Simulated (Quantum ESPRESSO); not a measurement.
# HRh2 (P4/mmm) in Quantum ESPRESSO: reference runs

How does HRh2 come out in PBE? The cell is run as given.

Program: Quantum ESPRESSO 7.5. These are calculated values, not measurements. Logs are shortened: lines on timing, memory, paths and dates and some standing lists are left out, and cuts for length are marked.

**1. The crystal as given**

It takes space group P4/mmm (No. 123, tetragonal). Conventional cell: a = 3.650 Å, b = 3.650 Å, c = 2.404 Å, α = 90.00°, β = 90.00°, γ = 90.00°. H (site symmetry 4/mmm) is surrounded by 8 Rh at 2.19 Å and 2 H at 2.40 Å. Rh (site symmetry mmm) has 4 H at 2.19 Å and 2 Rh at 2.40 Å as nearest neighbours.

The cell was built by a generator and needn't be a form met in nature.

**2. Single point, PBE**

pw.in

```
&CONTROL
  calculation = 'scf'
  prefix = 'pwscf'
  outdir = './tmp'
  pseudo_dir = './pseudo'
  tprnfor = .true.
  tstress = .true.
  disk_io = 'low'
/
&SYSTEM
  ibrav = 0
  nat = 3
  ntyp = 2
  ecutwfc = 60
  ecutrho = 480
  nbnd = 25
  occupations = 'smearing'
  smearing = 'fd'
  degauss = 0.00367493
/
&ELECTRONS
  conv_thr = 6d-10
  electron_maxstep = 120
  mixing_beta = 0.5
/
ATOMIC_SPECIES
H      1.0080 H.pbe-rrkjus_psl.1.0.0.UPF
Rh   102.9055 Rh_ONCV_PBE-1.0.oncvpsp.upf
CELL_PARAMETERS angstrom
   3.6495491400    0.0000000000    0.0000000000
   0.0000000000    3.6495491400    0.0000000000
   0.0000000000    0.0000000000    2.4041634200
ATOMIC_POSITIONS crystal
H      0.0000000000    0.0000000000    0.0000000000
Rh     0.0000000000    0.5000000000    0.5000000000
Rh     0.5000000000    0.0000000000    0.5000000000
K_POINTS automatic
7 7 11 0 0 0
```

pp_density.in

```
&INPUTPP
  prefix = 'pwscf'
  outdir = './tmp'
  filplot = 'density.dat'
  plot_num = 0
/
&PLOT
  nfile = 1
  filepp(1) = 'density.dat'
  iflag = 3
  output_format = 6
  fileout = 'density.cube'
/
```

pp_potential.in

```
&INPUTPP
  prefix = 'pwscf'
  outdir = './tmp'
  filplot = 'potential.dat'
  plot_num = 11
/
&PLOT
  nfile = 1
  filepp(1) = 'potential.dat'
  iflag = 3
  output_format = 6
  fileout = 'potential.cube'
/
```

Potentials or basis: SSSP 1.3 efficiency PBE.

Command:

```bash
OMP_NUM_THREADS=1 pw.x -in pw.in > pw.out
OMP_NUM_THREADS=1 pp.x -in pp_density.in > pp_density.out
OMP_NUM_THREADS=1 pp.x -in pp_potential.in > pp_potential.out
```

pw.out:

```text
This program is part of the open-source Quantum ESPRESSO suite
     for quantum simulation of materials; please cite
[... 9 lines left out ...]
     --------------------
     sticks:   dense  smooth     PW     G-vecs:    dense   smooth      PW
     Sum        1813     901    277                38371    13539    2313

     Using Slab Decomposition

     bravais-lattice index     =            0
     lattice parameter (alat)  =       6.8966  a.u.
     unit-cell volume          =     216.0922 (a.u.)^3
     number of atoms/cell      =            3
     number of atomic types    =            2
     number of electrons       =        35.00
     number of Kohn-Sham states=           25
     kinetic-energy cutoff     =      60.0000  Ry
     charge density cutoff     =     480.0000  Ry
     scf convergence threshold =      6.0E-10
     mixing beta               =       0.5000
     number of iterations used =            8  plain     mixing
     Exchange-correlation= PBE
                           (   1   4   3   4   0   0   0)

     celldm(1)=   6.896648  celldm(2)=   0.000000  celldm(3)=   0.000000
     celldm(4)=   0.000000  celldm(5)=   0.000000  celldm(6)=   0.000000

     crystal axes: (cart. coord. in units of alat)
               a(1) = (   1.000000   0.000000   0.000000 )
               a(2) = (   0.000000   1.000000   0.000000 )
               a(3) = (   0.000000   0.000000   0.658756 )

     reciprocal axes: (cart. coord. in units 2 pi/alat)
               b(1) = (  1.000000  0.000000  0.000000 )
               b(2) = (  0.000000  1.000000  0.000000 )
               b(3) = (  0.000000  0.000000  1.518012 )

     PseudoPot. # 1 for H  read from file:
     H.pbe-rrkjus_psl.1.0.0.UPF
     Pseudo is Ultrasoft, Zval =  1.0
     Generated using "atomic" code by A. Dal Corso  v.5.1
     Using radial grid of  929 points,  2 beta functions with:
                l(1) =   0
                l(2) =   0
     Q(r) pseudized with 0 coefficients

     PseudoPot. # 2 for Rh read from file:
     Rh_ONCV_PBE-1.0.oncvpsp.upf
     Pseudo is Norm-conserving, Zval = 17.0
     Generated using ONCVPSP code by D. R. Hamann
     Using radial grid of 1442 points,  6 beta functions with:
                l(1) =   0
                l(2) =   0
                l(3) =   1
                l(4) =   1
                l(5) =   2
                l(6) =   2

     atomic species   valence    mass     pseudopotential
     H                 1.00     1.00800     H ( 1.00)
     Rh               17.00   102.90550     Rh( 1.00)

     16 Sym. Ops., with inversion, found

   Cartesian axes

     site n.     atom                  positions (alat units)
         1        H      tau(   1) = (   0.0000000   0.0000000   0.0000000  )
         2        Rh     tau(   2) = (   0.0000000   0.5000000   0.3293781  )
         3        Rh     tau(   3) = (   0.5000000   0.0000000   0.3293781  )

     number of k points=    60  Fermi-Dirac smearing, width (Ry)=  0.0037
                       cart. coord. in units 2pi/alat
        k(    1) = (   0.0000000   0.0000000   0.0000000), wk =   0.0037106
        k(    2) = (   0.0000000   0.0000000   0.1380011), wk =   0.0074212
        k(    3) = (   0.0000000   0.0000000   0.2760022), wk =   0.0074212
        k(    4) = (   0.0000000   0.0000000   0.4140033), wk =   0.0074212
        k(    5) = (   0.0000000   0.0000000   0.5520044), wk =   0.0074212
        k(    6) = (   0.0000000   0.0000000   0.6900055), wk =   0.0074212
[... 52 lines left out ...]
        k(   59) = (   0.4285714   0.4285714   0.5520044), wk =   0.0296846
        k(   60) = (   0.4285714   0.4285714   0.6900055), wk =   0.0296846

     Dense  grid:    38371 G-vectors     FFT dimensions: (  50,  50,  32)

     Smooth grid:    13539 G-vectors     FFT dimensions: (  36,  36,  24)

     Initial potential from superposition of free atoms

     starting charge      34.9991, renormalised to      35.0000
     Starting wfcs are   21 randomized atomic wfcs +    4 random wfcs

     Self-consistent Calculation

     iteration #  1     ecut=    60.00 Ry     beta= 0.50
     Davidson diagonalization with overlap
     ethr =  1.00E-02,  avg # of iterations =  4.0

     Threshold (ethr) on eigenvalues was too large:
     Diagonalizing with lowered threshold

     Davidson diagonalization with overlap
     ethr =  8.12E-05,  avg # of iterations =  3.6

     total energy              =    -434.86378402 Ry
     estimated scf accuracy    <       0.02741655 Ry

     iteration #  2     ecut=    60.00 Ry     beta= 0.50
     Davidson diagonalization with overlap
     ethr =  7.83E-05,  avg # of iterations =  2.1

     total energy              =    -434.86809023 Ry
     estimated scf accuracy    <       0.00313100 Ry

     iteration #  3     ecut=    60.00 Ry     beta= 0.50
     Davidson diagonalization with overlap
     ethr =  8.95E-06,  avg # of iterations =  2.2

     total energy              =    -434.86839387 Ry
     estimated scf accuracy    <       0.00054657 Ry

     iteration #  4     ecut=    60.00 Ry     beta= 0.50
     Davidson diagonalization with overlap
     ethr =  1.56E-06,  avg # of iterations =  1.4

     total energy              =    -434.86844823 Ry
     estimated scf accuracy    <       0.00002447 Ry

     iteration #  5     ecut=    60.00 Ry     beta= 0.50
     Davidson diagonalization with overlap
     ethr =  6.99E-08,  avg # of iterations =  2.0

     total energy              =    -434.86845128 Ry
     estimated scf accuracy    <       0.00000295 Ry

     iteration #  6     ecut=    60.00 Ry     beta= 0.50
     Davidson diagonalization with overlap
     ethr =  8.44E-09,  avg # of iterations =  2.0

     total energy              =    -434.86845165 Ry
     estimated scf accuracy    <       0.00000084 Ry

     iteration #  7     ecut=    60.00 Ry     beta= 0.50
     Davidson diagonalization with overlap
     ethr =  2.39E-09,  avg # of iterations =  1.1

     total energy              =    -434.86845170 Ry
     estimated scf accuracy    <       0.00000006 Ry

     iteration #  8     ecut=    60.00 Ry     beta= 0.50
     Davidson diagonalization with overlap
     ethr =  1.63E-10,  avg # of iterations =  2.0

     total energy              =    -434.86845172 Ry
     estimated scf accuracy    <          2.4E-09 Ry

     iteration #  9     ecut=    60.00 Ry     beta= 0.50
     Davidson diagonalization with overlap
     ethr =  6.88E-12,  avg # of iterations =  1.0

     End of self-consistent calculation

          k = 0.0000 0.0000 0.0000 (  1683 PWs)   bands (ev):

   -58.5178 -58.3903 -26.5692 -26.5692 -26.0339 -26.0339 -25.9225 -25.8296
    10.2378  14.0805  14.4791  14.9035  15.4403  19.4875  19.4875  20.4447
    20.9105  20.9105  21.9142  24.2672  24.2672  26.7795  32.6208  35.0101
    35.0101

          k = 0.0000 0.0000 0.1380 (  1691 PWs)   bands (ev):

   -58.5061 -58.3790 -26.5583 -26.5583 -26.0252 -26.0252 -26.0177 -25.9197
    10.4688  14.3038  14.7047  14.9718  15.8879  18.7997  18.7997  20.4715
    20.6032  20.6032  21.9326  25.0786  25.0786  26.4646  32.6471  35.5019
    35.5023

          k = 0.0000 0.0000 0.2760 (  1695 PWs)   bands (ev):

   -58.4748 -58.3486 -26.5288 -26.5288 -26.2691 -26.1580 -26.0017 -26.0017
    11.1237  14.7327  15.1603  15.5147  17.1606  17.4964  17.4964  19.8554
    19.8554  20.5443  21.9820  25.5938  26.7612  26.7612  32.7018  33.1678
    36.7971

          k = 0.0000 0.0000 0.4140 (  1707 PWs)   bands (ev):

   -58.4334 -58.3087 -26.5901 -26.4899 -26.4899 -26.4628 -25.9708 -25.9708
    12.1238  15.2401  15.4191  16.2698  16.2698  16.5925  18.9999  18.9999
    19.0425  20.6412  22.0475  24.5660  28.6359  28.6359  30.9029  32.7128
    38.5367

          k = 0.0000 0.0000 0.5520 (  1699 PWs)   bands (ev):

   -58.3952 -58.2717 -26.8774 -26.7361 -26.4539 -26.4539 -25.9422 -25.9422
    13.3911  15.3667  15.3667  15.6707  15.7498  17.0307  18.3028  18.3028
    20.7292  21.1179  22.1083  24.2688  28.9768  30.4127  30.4127  32.5848
    37.4694

          k = 0.0000 0.0000 0.6900 (  1676 PWs)   bands (ev):

   -58.3723 -58.2496 -27.0449 -26.8956 -26.4324 -26.4324 -25.9252 -25.9252
    14.8076  14.8930  14.8930  15.8272  16.0598  16.3108  17.9198  17.9198
    20.7852  22.1447  22.6237  25.0274  27.4777  31.6861  31.6861  32.3554
    36.7183

          k = 0.0000 0.1429 0.0000 (  1703 PWs)   bands (ev):

   -58.5114 -58.3965 -26.5465 -26.5441 -26.0631 -26.0606 -25.9179 -25.8341
    10.4716  14.2251  14.6448  15.0948  15.3704  19.5259  19.5516  20.1831
    20.8022  20.8349  20.8652  22.7708  25.4004  27.5192  33.4701  34.1459
    34.4520

          k = 0.0000 0.1429 0.1380 (  1698 PWs)   bands (ev):

   -58.4998 -58.3852 -26.5356 -26.5332 -26.0544 -26.0517 -26.0126 -25.9245
    10.6932  14.4903  14.8276  15.1622  15.8117  18.8032  18.8379  20.2114
    20.5093  20.5180  21.0666  23.4397  26.0614  27.3234  33.5905  34.4889
    34.9179

          k = 0.0000 0.1429 0.2760 (  1703 PWs)   bands (ev):

   -58.4685 -58.3548 -26.5063 -26.5039 -26.2636 -26.1633 -26.0302 -26.0279
    11.3151  14.9460  15.3481  15.6024  16.9963  17.5637  17.5971  19.7482
    19.7781  20.3143  21.2701  24.4148  26.9401  27.5798  33.3305  34.1554
    35.4833

          k = 0.0000 0.1429 0.4140 (  1702 PWs)   bands (ev):

   -58.4272 -58.3148 -26.5837 -26.4729 -26.4654 -26.4636 -25.9987 -25.9966
    12.2434  15.4119  15.6056  16.2884  16.3671  16.6814  18.8677  18.9694
    19.0784  20.4201  21.4116  24.4820  27.2989  29.3813  31.2618  34.2123
    36.6015
[... 304 lines left out ...]
   -58.3190 -58.3020 -26.9783 -26.9576 -26.4756 -26.3710 -26.0021 -25.9018
    12.2326  14.5444  16.5838  17.1917  17.4425  17.9879  18.1890  19.0367
    20.5097  21.8564  22.1129  25.2747  26.1407  27.3729  27.7729  33.6492
    34.6266

          k = 0.4286 0.4286 0.0000 (  1702 PWs)   bands (ev):

   -58.4564 -58.4501 -26.6729 -26.5799 -26.0388 -25.9620 -25.8775 -25.8729
    13.3939  14.8037  14.8337  15.4506  15.5524  18.1232  18.4683  19.0466
    19.3302  19.8277  20.9489  21.1029  25.3278  25.6246  34.3264  37.5825
    37.8502

          k = 0.4286 0.4286 0.1380 (  1697 PWs)   bands (ev):

   -58.4450 -58.4387 -26.6610 -26.5687 -26.0302 -25.9701 -25.9653 -25.9535
    13.3359  15.2217  15.2468  15.5180  15.6431  17.8140  18.4165  18.5173
    19.2633  20.6675  20.8356  20.9268  25.3667  25.7226  34.0001  37.3264
    37.8667

          k = 0.4286 0.4286 0.2760 (  1683 PWs)   bands (ev):

   -58.4141 -58.4079 -26.6289 -26.5385 -26.2147 -26.2093 -26.0069 -25.9309
    13.0692  15.6505  15.8624  16.3799  16.5370  16.7708  18.2508  18.6518
    19.7311  19.9769  20.1716  22.1664  25.4625  25.9995  32.3191  37.5567
    38.2544

          k = 0.4286 0.4286 0.4140 (  1672 PWs)   bands (ev):

   -58.3734 -58.3673 -26.5866 -26.5276 -26.5211 -26.4983 -25.9764 -25.9010
    12.6138  15.4976  15.9727  16.2001  18.3046  18.3188  18.4535  18.8368
    19.2473  19.4209  20.4444  23.3045  25.5702  26.4045  29.8762  36.3599
    37.7224

          k = 0.4286 0.4286 0.5520 (  1679 PWs)   bands (ev):

   -58.3358 -58.3297 -26.8076 -26.8006 -26.5473 -26.4617 -25.9482 -25.8735
    12.1594  14.6802  16.2967  16.5386  18.3837  18.6038  18.7142  19.0092
    20.3956  20.6944  21.4549  24.3633  25.6311  26.7708  27.4633  34.4772
    35.5569

          k = 0.4286 0.4286 0.6900 (  1681 PWs)   bands (ev):

   -58.3134 -58.3073 -26.9710 -26.9636 -26.5240 -26.4397 -25.9313 -25.8570
    11.8856  14.2446  16.5131  16.7641  18.0160  18.3570  18.7541  19.1129
    21.6493  22.2925  22.8847  25.2108  25.5964  25.6129  26.6721  33.6119
    34.2069

     the Fermi energy is    20.1180 ev

!    total energy              =    -434.86845172 Ry
     estimated scf accuracy    <          2.0E-10 Ry
     smearing contrib. (-TS)   =      -0.00189106 Ry
     internal energy E=F+TS    =    -434.86656066 Ry

     The total energy is F=E-TS. E is the sum of the following terms:
     one-electron contribution =    -122.03483818 Ry
     hartree contribution      =      81.87161804 Ry
     xc contribution           =     -44.76584812 Ry
     ewald contribution        =    -349.93749240 Ry

     convergence has been achieved in   9 iterations

     Forces acting on atoms (cartesian axes, Ry/au):

     atom    1 type  1   force =     0.00000000    0.00000000    0.00000000
     atom    2 type  2   force =     0.00000000    0.00000000    0.00000000
     atom    3 type  2   force =     0.00000000    0.00000000    0.00000000

     Total force =     0.000000     Total SCF correction =     0.000000

     Computing stress (Cartesian axis) and pressure

          total   stress  (Ry/bohr**3)                   (kbar)     P=      162.29
   0.00042339   0.00000000   0.00000000           62.28        0.00        0.00
   0.00000000   0.00042339   0.00000000            0.00       62.28        0.00
   0.00000000   0.00000000   0.00246294            0.00        0.00      362.31

=------------------------------------------------------------------------------=
   JOB DONE.
=------------------------------------------------------------------------------=
```

It took 23 s on 1 thread of Intel Xeon Platinum 8375C at 2.90GHz (Ice Lake), shared host; peak memory 0.1 GiB.

What came out:

| Item | Value |
| --- | --- |
| Free energy | -5916.6867 eV |
| Pressure | 16.2 GPa |
| Band gap on the k mesh | none (metal or under the smearing width) |

Caveat: so large a pressure means that the cell lies far from this level's equilibrium, or that cutoff or potentials fall short.
